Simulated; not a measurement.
# CaAs3: candidate structures, part 4 of 4

2 trial structures of CaAs3 are relaxed, then compared.

DFT PBE, scalar-relativistic, plane waves, PAW. The steps go on from the part before.

### Step 9. Full relaxation (candidate B)

input.yaml reads:

```yaml
crystal:
  lattice:
    - [0.0, 3.5227723743, 3.5227723743]
    - [3.5227723743, 0.0, 3.5227723743]
    - [3.5227723743, 3.5227723743, 0.0]
  atoms:
    - { symbol: Ca, position: [0.0, 0.0, 0.0] }
    - { symbol: As, position: [0.5, 0.5, 0.5] }
    - { symbol: As, position: [0.25, 0.25, 0.25] }
    - { symbol: As, position: [0.75, 0.75, 0.75] }
basis:
  ecutwfc: 420
kpoints:
  mp_grid: { grid: [12, 12, 12] }
hamiltonian:
  xc: pbe
scf:
  occupations: { method: gaussian, width: 0.1 }
output:
  forces: true
  stress: true
  eigenvalues: true
  write_density: true
  write_potential: true
  elf: true
  volumetric_format: npy
relax:
  adjacent_minimum: "off"
  f_tol: 0.01
  max_steps: 80
  cell: { stress_tol: 0.05 }
```

Command:

```
$ dft run input.yaml --threads 1 --pin off --max-ram 2560MiB --backend cpu --events-out ev --progress --plain --runs-dir out
```

Standard output:

```text
Warning: RAYON_NUM_THREADS=1 ignored (pool sized by the plan → 1); use --threads N
Engine: dft, x86_64-unknown-linux-gnu
Pseudopotentials: kind: paw
Pseudopotential: Ca, paw, valence charge 10, recommended cutoff 420 eV (normal), Ca.paw
Pseudopotential: As, paw, valence charge 15, recommended cutoff 420 eV (normal), As.paw
Functional definition: PBE
  parameter kappa = 0.804
  parameter beta = 0.06672455060314922
  exchange = pbe_x(kappa = kappa, mu = beta*pi^2/3)
  correlation = pbe_c(beta = beta)
Crystal: 4 atoms, lattice volume = 87.435 Å³
Basis set: ecut = 420 eV, 1687 PW (Γ), exchange–correlation on 72×72×72 points (8 copies of the dense FFT grid, shifted against one another)
Bands: 33, of which v1, the nominal top of the filled ones, is band 28 counted from 1 (27 counted from 0)
Symmetry: 48 space group operations
Space group: Fm-3m (ITA 225), of the structure as read, at distance tolerance 4.4e-5 Å
k-points: 72 of 1728
Non-local potential: Ca, projectors of the file, l = 0: 3, l = 1: 2, l = 2: 2
Non-local potential: As, projectors of the file, l = 0: 2, l = 1: 2, l = 2: 3, l = 3: 1
PAW form: soft (Blöchl's): semilocal exchange-correlation on the pseudo side does not see the compensation charge
PAW one-centre angular grid: Ca, 110 points (default); XC on 64 Gauss nodes
PAW one-centre angular grid: As, 590 points (default); XC on 64 Gauss nodes
Initial density: superposition of atomic densities (neutral atoms: chi_scale 0, normalization atom), corrected by the library's trained network
Initial wavefunctions: pseudopotential atomic-orbital guess
Functional: x = pbe(κ = 0.804, μ = 0.2195149727645171), c = pbe(β = 0.06672455060314922)
SCF iter   1: F=—  HF=-16385.764146 eV  |F-HF|=—  |Δ(HF+E_count)|=         —  Δρ=1.99e-3  dr2=7.90e-3  ethr=1.77e-3  ⟨swp⟩=6.6  Hψ=9817  notcnv=0
preconditioner: auto → Kerker (q_TF=auto, 2.525 Å⁻¹)  [metal: Δε(μ)=0.029 eV  Ē_g=7.513 eV  σ=0.100 eV  W_gap=0.16  n_scr=26 (ndim 8)  ℏωp=16.4 eV  f_vac=0.000  D(μ)=2.13/eV (n_scr^D=14)]
SCF iter   2: F=—  HF=-16385.763618 eV  |F-HF|=—  |Δ(HF+E_count)|=   5.29e-4  Δρ=9.38e-4  dr2=1.71e-3  ethr=1.44e-5  ⟨swp⟩=1.9  Hψ=3303  notcnv=0
SCF iter   3: F=—  HF=-16385.763491 eV  |F-HF|=—  |Δ(HF+E_count)|=   1.27e-4  Δρ=2.93e-4  dr2=1.23e-4  ethr=3.11e-6  ⟨swp⟩=3.0  Hψ=4291  notcnv=0
SCF iter   4: F=—  HF=-16385.763478 eV  |F-HF|=—  |Δ(HF+E_count)|=   1.33e-5  Δρ=1.39e-4  dr2=1.89e-5  ethr=2.24e-7  ⟨swp⟩=2.0  Hψ=4219  notcnv=0
SCF iter   5: F=—  HF=-16385.763484 eV  |F-HF|=—  |Δ(HF+E_count)|=   6.46e-6  Δρ=4.37e-5  dr2=4.27e-6  ethr=3.43e-8  ⟨swp⟩=2.5  Hψ=2940  notcnv=0
SCF iter   6: F=—  HF=-16385.763484 eV  |F-HF|=—  |Δ(HF+E_count)|=   6.57e-7  Δρ=1.97e-5  dr2=8.41e-7  ethr=7.76e-9  ⟨swp⟩=2.0  Hψ=2586  notcnv=0
SCF iter   7: F=-16385.763483 eV  HF=-16385.763483 eV  |F-HF|=1.16e-8  |Δ(HF+E_count)|=   2.49e-7  Δρ=3.90e-6  dr2=1.82e-8  ethr=1.82e-10  ⟨swp⟩=8.6  Hψ=15955  notcnv=0
SCF 1 converged in 7 iterations: F = -16385.763483 eV  dr2 = 1.82e-8
relax step   1: F+E_penalty+E_count = -16385.76348337 eV  Δ(F+E_penalty+E_count) = +0.000e0 eV  max|allowed force component| = 1.446e-18 eV/Å  Δτ_max = 0.0000 Å  P = +0.171 GPa  Ω = 87.435 Å³  (7 SCF iters, dr2 threshold 1.00e-7 eV, accepted)
Crystal: 4 atoms, lattice volume = 87.792 Å³
Initial density: handed on by an earlier stage of this run
Initial wavefunctions: those handed on with the density
iter 1 solved again at ethr=2.34e-7 eV; its pass at ethr=3.10e-3 eV (dr2=1.29e-4 eV) is discarded
SCF iter   1: F=—  HF=-16385.763587 eV  |F-HF|=—  |Δ(HF+E_count)|=         —  Δρ=2.09e-4  dr2=1.27e-4  ethr=2.34e-7  ⟨swp⟩=2.0  Hψ=11696  notcnv=0
preconditioner: auto → Kerker (q_TF=auto, 2.524 Å⁻¹)  [metal: Δε(μ)=0.027 eV  Ē_g=7.503 eV  σ=0.100 eV  W_gap=0.15  n_scr=26 (ndim 8)  ℏωp=16.3 eV  f_vac=0.000  D(μ)=2.09/eV (n_scr^D=14)]
SCF iter   2: F=—  HF=-16385.763562 eV  |F-HF|=—  |Δ(HF+E_count)|=   2.48e-5  Δρ=1.23e-4  dr2=4.48e-5  ethr=2.30e-7  ⟨swp⟩=1.5  Hψ=2417  notcnv=0
SCF iter   3: F=—  HF=-16385.763551 eV  |F-HF|=—  |Δ(HF+E_count)|=   1.09e-5  Δρ=3.89e-5  dr2=3.00e-6  ethr=8.15e-8  ⟨swp⟩=2.4  Hψ=3450  notcnv=0
SCF iter   4: F=—  HF=-16385.763550 eV  |F-HF|=—  |Δ(HF+E_count)|=   1.11e-6  Δρ=1.81e-5  dr2=4.35e-7  ethr=5.46e-9  ⟨swp⟩=2.0  Hψ=4293  notcnv=0
SCF iter   5: F=-16385.763550 eV  HF=-16385.763550 eV  |F-HF|=2.42e-9  |Δ(HF+E_count)|=   1.42e-7  Δρ=5.54e-6  dr2=2.28e-8  ethr=1.34e-10  ⟨swp⟩=8.8  Hψ=16010  notcnv=0
SCF 2 converged in 5 iterations: F = -16385.763550 eV  dr2 = 2.28e-8
  Residual-converged pass: ⟨swp⟩=1.0  Hψ=2664  notcnv=0  max |occ|·‖R‖ = 7.1e-9 eV (tolerance 1.0e-8 eV)  dr2=2.28e-8  dr2_onsite=2.72e-9  max |Δocc| = 9.2e-11
relax step   2: F+E_penalty+E_count = -16385.76355003 eV  Δ(F+E_penalty+E_count) = -6.666e-5 eV  max|allowed force component| = 2.226e-17 eV/Å  Δτ_max = 0.0000 Å  P = -0.075 GPa  Ω = 87.792 Å³  energy of the carried Pulay correction = -4.017e-5 eV  (5 SCF iters, dr2 threshold 7.34e-8 eV, accepted)
Crystal: 4 atoms, lattice volume = 87.683 Å³
iter 1 solved again at ethr=2.16e-8 eV; its pass at ethr=3.10e-3 eV (dr2=1.19e-5 eV) is discarded
SCF iter   1: F=—  HF=-16385.763588 eV  |F-HF|=—  |Δ(HF+E_count)|=         —  Δρ=6.47e-5  dr2=1.18e-5  ethr=2.16e-8  ⟨swp⟩=2.0  Hψ=11592  notcnv=0
preconditioner: auto → Kerker (q_TF=auto, 2.524 Å⁻¹)  [metal: Δε(μ)=0.027 eV  Ē_g=7.502 eV  σ=0.100 eV  W_gap=0.15  n_scr=26 (ndim 8)  ℏωp=16.4 eV  f_vac=0.000  D(μ)=2.09/eV (n_scr^D=14)]
SCF iter   2: F=—  HF=-16385.763589 eV  |F-HF|=—  |Δ(HF+E_count)|=   7.87e-7  Δρ=3.75e-5  dr2=4.05e-6  ethr=2.14e-8  ⟨swp⟩=1.6  Hψ=2426  notcnv=0
SCF iter   3: F=—  HF=-16385.763588 eV  |F-HF|=—  |Δ(HF+E_count)|=   1.25e-6  Δρ=1.17e-5  dr2=2.78e-7  ethr=7.36e-9  ⟨swp⟩=2.9  Hψ=4223  notcnv=0
SCF iter   4: F=—  HF=-16385.763588 eV  |F-HF|=—  |Δ(HF+E_count)|=   1.11e-7  Δρ=5.46e-6  dr2=3.89e-8  ethr=5.06e-10  ⟨swp⟩=2.0  Hψ=4293  notcnv=0
SCF iter   5: F=-16385.763588 eV  HF=-16385.763588 eV  |F-HF|=1.86e-10  |Δ(HF+E_count)|=   1.05e-8  Δρ=1.67e-6  dr2=2.14e-9  ethr=2.54e-11  ⟨swp⟩=7.0  Hψ=12884  notcnv=0
SCF 3 converged in 5 iterations: F = -16385.763588 eV  dr2 = 2.14e-9
relax step   3: F+E_penalty+E_count = -16385.76358778 eV  Δ(F+E_penalty+E_count) = -3.774e-5 eV  max|allowed force component| = 9.252e-18 eV/Å  Δτ_max = 0.0000 Å  P = -0.000 GPa  Ω = 87.683 Å³  energy of the carried Pulay correction = -2.796e-5 eV  (5 SCF iters, dr2 threshold 1.40e-8 eV, accepted)
Initial wavefunctions: pseudopotential atomic-orbital guess (no wavefunctions were taken with the density)
iter 1 solved again at ethr=1.69e-7 eV; its pass at ethr=3.10e-3 eV (dr2=9.30e-5 eV) is discarded
SCF iter   1: F=—  HF=-16385.763613 eV  |F-HF|=—  |Δ(HF+E_count)|=         —  Δρ=7.15e-6  dr2=3.45e-9  ethr=1.69e-7  ⟨swp⟩=3.0  Hψ=15292  notcnv=0
eigensolver tolerance schedule: the retry pair's looser diagonalisation over-reported the residual by 26962.40 of it (diagonalisation noise at an unbounded share of the residual, at the tolerance the schedule requests for it); recorded, not acted on — ethr = c·dr2/N_el stays at c = 1.0e-1
preconditioner: auto → Kerker (q_TF=auto, 2.524 Å⁻¹)  [metal: Δε(μ)=0.027 eV  Ē_g=7.503 eV  σ=0.100 eV  W_gap=0.15  n_scr=26 (ndim 8)  ℏωp=16.4 eV  f_vac=0.000  D(μ)=2.09/eV (n_scr^D=14)]
SCF iter   2: F=—  HF=-16385.763616 eV  |F-HF|=—  |Δ(HF+E_count)|=   3.23e-6  Δρ=3.86e-6  dr2=2.43e-9  ethr=6.27e-12  ⟨swp⟩=3.0  Hψ=5065  notcnv=0
SCF iter   3: F=—  HF=-16385.763616 eV  |F-HF|=—  |Δ(HF+E_count)|=   6.15e-8  Δρ=1.44e-6  dr2=6.46e-10  ethr=4.42e-12  ⟨swp⟩=2.1  Hψ=4044  notcnv=0
SCF iter   4: F=—  HF=-16385.763616 eV  |F-HF|=—  |Δ(HF+E_count)|=   7.69e-9  Δρ=2.61e-7  dr2=6.20e-11  ethr=1.17e-12  ⟨swp⟩=2.0  Hψ=4285  notcnv=0
SCF iter   5: F=-16385.763616 eV  HF=-16385.763616 eV  |F-HF|=9.09e-11  |Δ(HF+E_count)|=  5.46e-11  Δρ=1.57e-7  dr2=1.41e-11  ethr=1.00e-12  ⟨swp⟩=5.0  Hψ=9962  notcnv=0
SCF 4 converged in 5 iterations: F = -16385.763616 eV  dr2 = 1.41e-11
relax step   4: F+E_penalty+E_count = -16385.76361613 eV  Δ(F+E_penalty+E_count) = -2.836e-5 eV  max|allowed force component| = 8.674e-18 eV/Å  Δτ_max = 0.0000 Å  P = -0.000 GPa  Ω = 87.683 Å³  stress off target by 1.19e-4 GPa  SCF on the basis re-selected at this cell (its energy is not comparable with the rows above)  (5 SCF iters)
basis re-selected at this cell: Δ(F+E_penalty+E_count) = -2.836e-5 eV, ΔP = +0.000 GPa vs the last step (what re-selecting the basis moved, of the pressure what is left beyond the Pulay correction that the steps carried, after the strain that the cell walked since its last selection, with what the two solves' SCF thresholds leave and, on support functions, any second-order correction that the steps lacked; it is no measure of the basis error at this ecutwfc). This SCF's stress stands 1.19e-4 GPa from its target on what of the cell is left free (relax.cell.stress_tol is 5.00e-2 GPa) and its largest allowed force component is 8.67e-18 eV/Å (relax.f_tol is 1.00e-2 eV/Å): within both
SCF converged after 5 iterations
Free energy (F): -16385.763616 eV
Harris-Foulkes:  -16385.763616 eV  (|F-HF|=9.09e-11)
Internal energy: -16385.753162 eV  (E = F + TS)
E sigma→0 (E₀):  -16385.758389 eV
Entropy (-TS):   -0.010455 eV (-2.614 meV/atom)
Fermi energy:    10.417892 eV
--- Per-component energies (eV) ---
  E_band       = -808.201267
  E_kinetic    = 584.667247
  E_local      = -5518.677550  (includes V_loc(G=0)·N_el)
  E_nonlocal   = -1949.990024
  E_hartree    = 2923.829583
  E_xc         = -375.046765
  E_vxc        = -408.928763  (∫ρ·V_xc dr)
  E_paw        = -6360.406589  (= ΣΔE_a)
  E_vpaw       = 637.068680  (= ΣTr[D̂ρ^β])
  E_aug_tail   = 0.000018  (compensation charges beyond the density's cutoff)
  E_ewald      = -5690.129081
  E_smearing   = -0.010455  (= −TS)
  E_closure    = -0.000000  (closes the sum)
  Σ components = -16385.763616   (vs F -16385.763616, Δ=0.00e0)
--- Forces (eV/Å), atoms counted from 1 ---
  atom   1  Ca     0.00000000    -0.00000000     0.00000000
  atom   2  As    -0.00000000     0.00000000    -0.00000000
  atom   3  As     0.00000000     0.00000000    -0.00000000
  atom   4  As    -0.00000000    -0.00000000     0.00000000
  max |Σ_I F_I| component: 4.63e-18 eV/Å
--- Stress (GPa, compression-positive) ---
       -0.000119      -0.000000      -0.000000
       -0.000000      -0.000119      -0.000000
       -0.000000      -0.000000      -0.000119
  P = ⅓ Tr σ = -0.0001 GPa (-0.001 kbar)
--- Band table (eV; the first three rows and the last of 72) ---
  k-point 0: bands = ["-30.5313", "-26.0399", "-26.0399", "-26.0364", "-26.0364", "-26.0364", "-25.1244", "-25.1244", "-25.1244", "-25.1221", "-25.1221", "-25.1211", "-25.1211", "-25.1211", "-25.1133", "-25.1133", "-11.5811", "-11.5811", "-11.5811", "-2.8201", "1.3355", "2.2539", "7.2724", "7.2724", "7.2724", "7.8960", "7.8960", "7.8960", "11.5746", "11.5746", "11.5746", "12.3316", "12.3316"]
  k-point 1: bands = ["-30.5313", "-26.0399", "-26.0399", "-26.0364", "-26.0364", "-26.0364", "-25.1243", "-25.1243", "-25.1243", "-25.1219", "-25.1219", "-25.1211", "-25.1211", "-25.1211", "-25.1135", "-25.1135", "-11.5832", "-11.5813", "-11.5813", "-2.7668", "1.2691", "2.1604", "7.0338", "7.1699", "7.1699", "7.9959", "7.9959", "8.4641", "11.3293", "11.4512", "11.4512", "12.5724", "12.5724"]
  k-point 2: bands = ["-30.5312", "-26.0399", "-26.0399", "-26.0364", "-26.0364", "-26.0364", "-25.1242", "-25.1242", "-25.1240", "-25.1215", "-25.1215", "-25.1213", "-25.1213", "-25.1213", "-25.1139", "-25.1139", "-11.5889", "-11.5819", "-11.5819", "-2.6098", "1.0721", "1.9171", "6.9495", "6.9705", "6.9705", "8.1871", "8.1871", "9.4347", "10.8535", "11.2874", "11.2874", "13.0677", "13.0677"]
  k-point 71: bands = ["-30.5306", "-26.0399", "-26.0399", "-26.0364", "-26.0364", "-26.0364", "-25.1237", "-25.1231", "-25.1226", "-25.1226", "-25.1218", "-25.1216", "-25.1201", "-25.1201", "-25.1153", "-25.1153", "-11.6007", "-11.6007", "-11.5905", "-0.6921", "-0.1374", "-0.1374", "5.1003", "7.3379", "7.3379", "8.4971", "10.8563", "10.8663", "11.4764", "11.9741", "11.9741", "13.8036", "14.7940"]
--- Relaxed structure (3 steps of the walk, 3 accepted, 1 SCFs on fresh bases) ---
  F+E_penalty+E_count = -16385.76361613 eV   max|allowed force component| = 8.674e-18 eV/Å   (the final SCF, on the basis selected at the relaxed cell)
  cell:  # Å, volume = 87.6832 Å³
    - [-3.885221175082887e-34, 3.5261070439539326, 3.5261070439539326]
    - [3.5261070439539326, -6.528445417147474e-34, 3.5261070439539326]
    - [3.5261070439539326, 3.5261070439539326, 2.2292252643918175e-35]
  atoms:
    - { symbol: Ca, position: [-1.2739182352566894e-34, 9.539370964320427e-35, 3.8222441096253357e-35] }
    - { symbol: As, position: [0.5, 0.5, 0.5] }
    - { symbol: As, position: [0.25, 0.25, 0.25] }
    - { symbol: As, position: [0.75, 0.75, 0.75] }
```

It took 23 s on 1 thread of Intel Xeon 6975P-C (Granite Rapids), shared host; peak memory 0.53 GiB.

Relaxation path:

| step | energy from step 1 (eV/cell) | largest force component (eV/Å) | pressure (GPa) | volume (Å³) |
| --- | --- | --- | --- | --- |
| 1 | 0.0000 | 0.0000 | 0.17 | 87.43 |
| 2 | -0.0001 | 0.0000 | -0.07 | 87.79 |
| 3 | -0.0001 | 0.0000 | 0.00 | 87.68 |
| 4 | -0.0001 | 0.0000 | 0.00 | 87.68 |

Step 1 is the start. Step 4 repeats the geometry before it on a plane-wave basis chosen anew for that cell, so its energy need not be comparable with the rows above.

Lengths and angles in the start's conventional setting:

|  | before | after | change |
| --- | --- | --- | --- |
| a (Å) | 7.046 | 7.052 | +0.1 % |
| b (Å) | 7.046 | 7.052 | +0.1 % |
| c (Å) | 7.046 | 7.052 | +0.1 % |
| volume (Å³/atom) | 21.86 | 21.92 | +0.3 % |
| shortest distance (Å) | 3.051 | 3.054 | +0.1 % |
| space group (0.01 Å) | Fm-3m | Fm-3m | same |

The run keeps the 48 symmetry operations of the start, so it could not have lowered the symmetry.

The maps below are laid out on this run's own conventional cell (a, b, c = 7.052, 7.052, 7.052 Å).

Density in a lattice plane of the grid's cell (edges 7.05 and 7.05 Å, at 0.000 of the third edge), which holds Ca and As.

Ten even steps from '0' (0.07 e/Å³) to '9' (30.36 e/Å³):
```
110000000002420000000001
000000000000000000000000
000000000000000000000000
000000000000000000000000
000000000000000000000000
000000000000000000000000
000000000000000000000000
000000000000000000000000
420000000001110000000002
961000000001210000000016
420000000001110000000002
000000000000000000000000
000000000000000000000000
000000000000000000000000
000000000000000000000000
000000000000000000000000
000000000000000000000000
000000000000000000000000
110000000002420000000001
210000000016961000000001
```
Columns run along the first of these edges and rows up along the second, over one cell in 24 and 20 even steps from the bottom left corner. Atoms in the plane (fractional): Ca at (0.00, 0.00), Ca at (0.50, 0.50), As at (0.00, 0.50), As at (0.50, 1.00).

ELF in the same plane.

Ten even steps from '0' (0.03) to '9' (0.85):
```
999500125774347752100599
986100124677777642100168
220001112456665421110002
000011111223432211111000
111111111111111111111111
432211111000000011111223
665421110002220001112456
777642100168986100124677
347752100599999500125774
536763100699899600136763
347752100599999500125774
777642100168986100124677
665421110002220001112456
432211111000000011111223
111111111111111111111111
000011111223432211111000
220001112456665421110002
986100124677777642100168
999500125774347752100599
899600136763536763100699
```
Columns run along the first of these edges and rows up along the second, over one cell in 24 and 20 even steps from the bottom left corner. Atoms in the plane (fractional): Ca at (0.00, 0.00), Ca at (0.50, 0.50), As at (0.00, 0.50), As at (0.50, 1.00).

Both are smooth fields of the valence electrons: close to the nuclei they are not physical.

The highest ELF values outside the cores: 0.69 in the shell around As, 1.0 Å from As; 0.69 on the As–Ca line, 1.1 Å from As.

### Step 10. Changing settings: ecutwfc 29.4 Ry, mp_grid.shift [0.5, 0.5, 0.5]

input.yaml reads:

```yaml
crystal:
  lattice:
    - [0.0, 3.526107044, 3.526107044]
    - [3.526107044, 0.0, 3.526107044]
    - [3.526107044, 3.526107044, 0.0]
  atoms:
    - { symbol: Ca, position: [0.0, 0.0, 0.0] }
    - { symbol: As, position: [0.5, 0.5, 0.5] }
    - { symbol: As, position: [0.25, 0.25, 0.25] }
    - { symbol: As, position: [0.75, 0.75, 0.75] }
basis:
  ecutwfc: "29.4 Ry"
kpoints:
  mp_grid: { grid: [12, 12, 12], shift: [0.5, 0.5, 0.5] }
hamiltonian:
  xc: pbe
scf:
  occupations: { method: gaussian, width: 0.1 }
output:
  forces: true
  eigenvalues: true
  stress: true
```

Command:

```
$ dft run input.yaml --threads 1 --pin off --max-ram 2560MiB --backend cpu --events-out ev --progress --plain --runs-dir out
```

Standard output (excerpt; [...] marks lines left out):

```text
Warning: basis.ecutwfc = 400.00737781602356 eV is below the records' recommended 420 eV, and the density's cutoff is lower with it unless basis.ecutrho_ratio is high enough to keep the records' density cutoff: compare with a run at a higher cutoff
Warning: crystal.symmetry: narrowed to the stabiliser of the k-point mesh — unitary ops 48 → 12; excluded 36 operations that carry a point of the 12×12×12 mesh (shift [0.5, 0.5, 0.5]) off the mesh (the run samples exactly the mesh kpoints.mp_grid names, as under crystal.symmetry.detect: [...]
Warning: RAYON_NUM_THREADS=1 ignored (pool sized by the plan → 1); use --threads N
[...]
[... 1 set-up line as earlier in the session ...]
[...]
SCF converged after 7 iterations
Free energy (F): -16385.761303 eV
[...]
E sigma→0 (E₀):  -16385.756404 eV
Entropy (-TS):   -0.009798 eV (-2.450 meV/atom)
Fermi energy:    10.415129 eV
[...]
--- Forces (eV/Å), atoms counted from 1 ---
  atom   1  Ca     0.00000000     0.00000000    -0.00000000
  atom   2  As    -0.00000000     0.00000000    -0.00000000
  atom   3  As    -0.00698833    -0.00698833    -0.00698833
  atom   4  As     0.00698833     0.00698833     0.00698833
[...]
--- Stress (GPa, compression-positive) ---
       -0.016251       0.029119       0.029119
        0.029119      -0.016251       0.029119
        0.029119       0.029119      -0.016251
  P = ⅓ Tr σ = -0.0163 GPa (-0.163 kbar)
--- Band table (eV; the first three rows and the last of 182) ---
[...]
```

It took 13 s on 1 thread of Intel Xeon 6975P-C (Granite Rapids), shared host; peak memory 0.65 GiB.

```tsv
run	ending	energy change	pressure (GPa)	gap (eV)	force (eV/Å)	cycles	time
step 9	converged	0	0.0	0.00	0.00	-	23 s
variant	converged	+0.6 meV/atom	0.0	0.00	0.01	7	13 s
```

Changing the cutoff and k-point mesh moves the energy by +0.6 meV/atom. More than one kind of setting changed, and this run alone doesn't tell their shares apart. The log warns that the cutoff is under what these potentials recommend, so the shift holds truncation error.

### Step 11. What came out

This closing draws on all 4 parts.

Formation energies count from the elements, computed with the same settings in runs not shown here.

| candidate | start | space group at the end | atoms | volume (Å³/atom) | energy above the lowest (meV/atom) | gap on the mesh (eV) | formation energy (eV/atom) |
| --- | --- | --- | --- | --- | --- | --- | --- |
| A | AlF3 type (R-3c, No. 167) | R-3c | 8 | 23.40 | 0.0 | 0.00 | -0.310 |
| B | BiF3 (D0_3) type (Fm-3m, No. 225) | Fm-3m | 4 | 21.92 | 187.9 | 0.00 | -0.122 |

In words: A (R-3c) is lowest, 188 meV/atom under B. The ranking holds among these candidates alone. With -0.31 eV/atom the lowest lies under the elements, which doesn't yet make it stable against other compounds of them.
